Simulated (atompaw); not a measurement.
**A PAW (atompaw) potential for Mg, from input to tests**

Aim: build the potential from the settings below, then test how well it stands in for the atom: scattering, ghost states and the plane-wave cutoff that it needs.

Method: atompaw 4.2.0.5, PBEsol, scalar-relativistic.

### 1 The atom and the settings

Typed settings, in words:

* element: magnesium (Mg, Z = 12)
* type: PAW
* frozen core: [He]
* valence charge: 10
* reference configuration: 2s2 2p6 3s1 3p0 (charge +1)
* partial waves: 2s (bound): rc 0.80 bohr; 3s (bound): rc 1.15 bohr; 2p (bound): rc 0.90 bohr; 3p (bound, empty): rc 1.20 bohr
* local potential: bessel scheme, radius 0.85 bohr
* core correction: smooth core density matched at 1.15 bohr
* augmentation charge: sinc compensation charge, radius 0.95 bohr; PAW radius 1.20 bohr; waves and projectors: custom rrkj gramschmidtortho

The outer shells as boxes (Hund's rule for the drawing; the calculation is spin-unpolarised):

```
[He] core
2s [↑↓]
2p [↑↓][↑↓][↑↓]
3s [↑ ]
3p [  ][  ][  ]
```

An earlier all-electron run gives the scale for the radii.

All-electron outer shells of the reference configuration (PBEsol, scalar-relativistic, ld1.x):

| shell | level (eV) | outermost node (bohr) | outermost maximum (bohr) |
| --- | --- | --- | --- |
| 1s | -1265.84 | – | 0.09 |
| 2s | -88.66 | 0.18 | 0.55 |
| 2p | -55.60 | – | 0.48 |
| 3s | -11.31 | 0.90 | 2.38 |
| 3p | -7.01 | 0.94 | 2.94 |
| 3d | -2.78 | – | 4.67 |

### 2 Generation

Contents of Mg.input:

```
Mg 12
GGA-PBESOL scalarrelativistic loggrid 1500 logderivrange -9 5 351
3 3 0 0 0 0
3 0 1
3 1 0
0 0 0
c
v
v
v
v
1
1.20 0.95 0.85 1.15
n
n
custom rrkj gramschmidtortho sinc
bessel
0.80
1.15
0.90
1.20
PWSCFOUT
UPFDX 0.0125d0 UPFXMIN -7.d0 UPFZMESH 12.d0
END
```

Started as:

```bash
$ atompaw < Mg.input > Mg.log
```

What the program wrote to the file Mg (summary file):

```text
 Completed calculations for Mg (AE)

 Exchange-correlation type: GGA, Perdew-Burke-Ernzerhof modified (PBEsol)

 Radial integration grid is logarithmic 
 r0 =   6.5145318E-04 h =   7.8174382E-03   n =      1500 rmax =   8.0000000E+01

 Scalar relativistic calculation

 AEatom converged in  21 iterations
   nz     =  12.00
   delta  =       7.093148078989E-17

 All Electron Orbital energies:         
  n  l      occupancy      energy
  1  0      2.0000000E+00 -9.3037781E+01
  2  0      2.0000000E+00 -6.5161166E+00
  3  0      1.0000000E+00 -8.3128872E-01
  2  1      6.0000000E+00 -4.0867340E+00
  3  1      0.0000000E+00 -5.1526282E-01

 Total energy
   Total                    :     -399.09860408122853

 ---
 Completed calculations for Mg (SC)

 Exchange-correlation type: GGA, Perdew-Burke-Ernzerhof modified (PBEsol)

 Radial integration grid is logarithmic 
 r0 =   6.5145318E-04 h =   7.8174382E-03   n =      1500 rmax =   8.0000000E+01

 Scalar relativistic calculation

 SCatom converged in   1 iterations
   nz     =  12.00
   delta  =       2.729975810912E-19

 Valence Electron Orbital energies:         
  n  l      occupancy      energy
   2  0      2.0000000E+00 -6.5161166E+00
   3  0      1.0000000E+00 -8.3128872E-01
   2  1      6.0000000E+00 -4.0867340E+00
   3  1      0.0000000E+00 -5.1526282E-01

 Total energy
   Total                    :     -399.09860408131726
   Valence                  :     -139.81418424760642

 PAW parameters: 
       lmax =            1
         rc =    1.2014490961176927     
        irc =          963
   rc_shape =   0.95014748466531818     
    rc_vloc =   0.85158028591335067     
    rc_core =    1.1553688038296428     
   Vloc: truncated form - Vps(r)=A.sin(qr)/r for r<rc
   Projector type: RRKJ pseudization + Gram-Schmidt ortho.
   Sinc^2 compensation charge shape zeroed at   9.5015E-01

 Number of basis functions     4
 No.   n  nodes  l      Energy         Cp coeff         Occ
  1    2    1    0   -0.6516117E+01  0.1000000E+01  0.2000000E+01
  2    3    2    0   -0.8312887E+00  0.1130299E+01  0.1000000E+01
  3    2    0    1   -0.4086734E+01  0.1000000E+01  0.6000000E+01
  4    3    1    1   -0.5152628E+00  0.2121968E+00  0.0000000E+00

 Eigenvalues of overlap operator (in the basis of projectors):
    1        6.36617355E-02
    2        9.01473699E-01
    3        1.66787968E+01
    4        4.84013940E+01

 Orbital leakage outside PAW augmentation regions
   orb  is_core?  %out_of_sphere
   1 0    T           0.00
   2 0    F           6.91
   3 0    F          96.31
   2 1    F           9.15
   3 1    F          97.63

 Summary of PAW energies
   Total valence energy     :   -139.81936388166432
   Smooth energy            :     85.20145395421326
   One center               :   -225.02081783587758
   Smooth kinetic           :     59.24012228086485
   Vloc energy              :     13.53644307500895
   Smooth exch-corr         :    -13.15541314174298
   One-center xc            :    -18.22911032685840
```

Wall time 1.1 s (1 thread of Intel Xeon Platinum 8259CL at 2.50GHz, shared host).

Partial waves on a coarse radial grid (AE all-electron, PS pseudo):

```tsv
r (bohr)	3s AE	3s PS	2s AE	2s PS
0.046	-0.1329	0.0851	-0.5209	0.2045
0.092	-0.1299	0.1669	-0.5149	0.4030
0.138	-0.0675	0.2423	-0.2797	0.5899
0.185	0.0158	0.3097	0.0379	0.7635
0.231	0.0955	0.3641	0.3461	0.9124
0.277	0.1635	0.4053	0.6161	1.0375
0.323	0.2159	0.4324	0.8348	1.1369
0.369	0.2520	0.4452	1.0001	1.2104
0.415	0.2726	0.4441	1.1162	1.2585
0.462	0.2795	0.4297	1.1908	1.2832
0.508	0.2745	0.4042	1.2280	1.2863
0.554	0.2598	0.3694	1.2368	1.2716
0.600	0.2373	0.3273	1.2235	1.2426
0.646	0.2088	0.2801	1.1936	1.2025
0.692	0.1756	0.2297	1.1514	1.1546
0.738	0.1390	0.1780	1.1006	1.1013
0.785	0.0991	0.1252	1.0430	1.0430
0.831	0.0586	0.0748	0.9832	0.9832
0.877	0.0172	0.0263	0.9220	0.9220
0.923	-0.0244	-0.0199	0.8607	0.8607
0.969	-0.0657	-0.0640	0.8003	0.8003
1.015	-0.1064	-0.1059	0.7416	0.7416
1.062	-0.1470	-0.1469	0.6839	0.6839
1.108	-0.1854	-0.1854	0.6303	0.6303
1.154	-0.2226	-0.2226	0.5794	0.5794
1.200	-0.2582	-0.2582	0.5314	0.5314
```

### 3 Logarithmic derivatives

Taken from the files of the generation run. The phase is arctan(r·u′/u) with u = r·R, unwrapped, with energies in Ry. A pole is an energy at which the radial function vanishes at the test radius. The pseudo phase is shifted by a multiple of π to meet the all-electron one at the reference energy. Levels narrower than the energy grid can be missing from the poles. The last column is the largest difference on the grid between −1 and +1 Ry.

```tsv
channel	radius (bohr)	reference (Ry)	poles AE	poles PS	window around the reference with phases within 0.05 rad (Ry)	largest difference near zero (rad)
s	1.20	-0.83	-5.12	-5.11	the whole range	0.000
p	1.20	-0.52	-2.80	-2.80	the whole range	0.000
```

Phases (rad) along the scan:

```tsv
E (Ry)	p AE	p PS	s AE	s PS
-9.00	1.217	1.219	1.005	1.007
-8.52	1.196	1.198	0.884	0.886
-8.04	1.170	1.173	0.659	0.660
-7.56	1.138	1.140	0.184	0.186
-7.08	1.094	1.096	-0.574	-0.574
-6.60	1.032	1.035	-1.099	-1.099
-6.12	0.937	0.939	-1.350	-1.350
-5.64	0.771	0.773	-1.483	-1.482
-5.16	0.431	0.433	-1.565	-1.565
-4.68	-0.259	-0.258	-1.621	-1.621
-4.20	-0.957	-0.957	-1.664	-1.664
-3.72	-1.305	-1.305	-1.699	-1.698
-3.24	-1.477	-1.477	-1.728	-1.728
-2.76	-1.577	-1.577	-1.754	-1.754
-2.28	-1.645	-1.645	-1.778	-1.778
-1.80	-1.696	-1.696	-1.802	-1.802
-1.32	-1.737	-1.737	-1.825	-1.825
-0.84	-1.773	-1.773	-1.849	-1.849
-0.36	-1.807	-1.806	-1.873	-1.873
0.12	-1.839	-1.839	-1.899	-1.899
0.60	-1.871	-1.871	-1.927	-1.927
1.08	-1.905	-1.904	-1.958	-1.958
1.56	-1.941	-1.940	-1.993	-1.992
2.04	-1.981	-1.979	-2.033	-2.032
2.52	-2.027	-2.023	-2.080	-2.078
3.00	-2.081	-2.074	-2.135	-2.132
3.48	-2.145	-2.134	-2.202	-2.197
3.96	-2.224	-2.206	-2.284	-2.276
4.44	-2.323	-2.294	-2.386	-2.373
4.92	-2.449	-2.403	-2.514	-2.494
```

### 4 Plane-wave convergence, by spherical Bessel functions

This step uses the generator's waves and projectors in a separate script. Basis: spherical Bessel functions vanishing at 20 bohr, q² up to the cutoff; potential fixed at the reference.

All-electron valence levels (Ry): 2s -6.5161, 3s -0.8313, 2p -4.0867, 3p -0.5153. The lowest levels of each channel (Ry) by cutoff; the last column sums, over occupied levels, occupation times the distance from the level at 400 Ry. A positive value at high cutoff is not a bound level.

```tsv
cutoff (Ry)	s #1	s #2	p #1	p #2	d #1	f #1	Σ f·Δε (mRy)
8	-5.4992	-0.6959	-2.0404	-0.3571	-0.2025	-0.0559	14447.8
15	-6.1542	-0.7572	-3.2030	-0.4259	-0.2035	-0.0559	6101.0
30	-6.4332	-0.8004	-3.7875	-0.4614	-0.2039	-0.0559	1992.5
45	-6.4884	-0.8208	-3.9275	-0.4788	-0.2039	-0.0559	1021.6
70	-6.5136	-0.8310	-4.0539	-0.5082	-0.2039	-0.0559	203.1
100	-6.5160	-0.8312	-4.0857	-0.5150	-0.2039	-0.0559	7.4
160	-6.5161	-0.8313	-4.0866	-0.5152	-0.2039	-0.0559	1.6
180	-6.5161	-0.8313	-4.0867	-0.5152	-0.2039	-0.0559	0.8
230	-6.5162	-0.8313	-4.0867	-0.5152	-0.2039	-0.0559	0.4
400	-6.5162	-0.8313	-4.0868	-0.5152	-0.2039	-0.0559	0.0
```

The sum stays within 10 mRy from 100 Ry and within 1 mRy from 180 Ry. The sum leaves out empty levels, which can need more. Ghost test: no level below the all-electron spectrum of its channel (s, p, d, f tested).

### 5 Results

```
                                                quantity                             value
               cutoffs for 10 and 1 mRy, occupied levels                 100 Ry and 180 Ry
                                            bound ghosts                        none found
largest phase difference near zero energy, channels read                         0.000 rad
         lowest eigenvalue of the overlap (Bessel basis)                         0.028 (s)
        share of valence orbitals outside the PAW sphere  2s 7 %, 3s 96 %, 2p 9 %, 3p 98 %
                                                UPF file                           written
```

It counts as hard, with 100 Ry needed at the looser tolerance. The slowest occupied level is 2p: taken alone it needs 110 Ry to come within 1 mRy, against 90 Ry for 2s. It is free of bound ghosts as far as tested. Near zero energy the phases of the channels with partial waves agree within 0.001 rad.
